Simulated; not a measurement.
## BrFH2OSi, SMILES O[SiH](F)Br: a rigid scan of one bond angle

Computed with the program's Python interface.

`bend.py`
```python
"""Energy of BrFH2OSi against one bond angle."""

import logging
import sys

import dft
from ase import Atoms

logging.basicConfig(stream=sys.stdout, format="%(levelname)s %(message)s")
logger = logging.getLogger("run")
logger.setLevel(logging.INFO)


def main() -> None:
    atoms = Atoms(["O", "Si", "F", "Br", "H", "H"], positions=[
        [0.6384, 1.1201, -0.23],
        [0.0578, -0.3302, 0.2412],
        [0.2437, -1.3187, -1.0085],
        [-2.02, -0.1648, 0.6768],
        [0.3025, 1.4064, -1.1499],
        [0.8196, -0.7767, 1.4242],
    ])

    # relax first, so that the scan starts from a minimum
    first = (
        dft.Crystal.molecule_from_ase(atoms).calculation()
        .basis(gaussian="def2-SVP")
        .functional("R2SCAN0")
        .relax(force_tolerance=0.02, max_steps=80)
    )
    atoms.positions = first.run(threads=1, backend="cpu").report["positions_ang"]

    rows = []
    for angle in [85, 95, 105, 115, 125, 140, 160]:
        bent = atoms.copy()
        bent.set_angle(1, 0, 4, angle, indices=[4])
        job = dft.Crystal.molecule_from_ase(bent).calculation()
        job = job.basis(gaussian="def2-SVP")
        job = job.functional("R2SCAN0")
        rows.append((angle, job.run(threads=1, backend="cpu").report["free_energy_ev"]))
    floor = min(e for _, e in rows)
    for angle, e in rows:
        logger.info(f"angle Si1-O0-H4 = {angle:3d} deg   {1000 * (e - floor):9.1f} meV")


if __name__ == "__main__":
    main()
```

```console
$ python bend.py
INFO angle Si1-O0-H4 =  85 deg       552.5 meV
INFO angle Si1-O0-H4 =  95 deg       246.8 meV
INFO angle Si1-O0-H4 = 105 deg        75.6 meV
INFO angle Si1-O0-H4 = 115 deg         2.7 meV
INFO angle Si1-O0-H4 = 125 deg         0.0 meV
INFO angle Si1-O0-H4 = 140 deg        76.8 meV
INFO angle Si1-O0-H4 = 160 deg       226.4 meV
```

The settings weren't tested for convergence. The scan is rigid, and the energies are electronic, in a modest basis. The zero is the lowest point of the grid, which needn't be the minimum. Wall time of the script: 97 s on 1 thread of Arm Neoverse V1, on a shared host, peak memory 0.28 GiB.
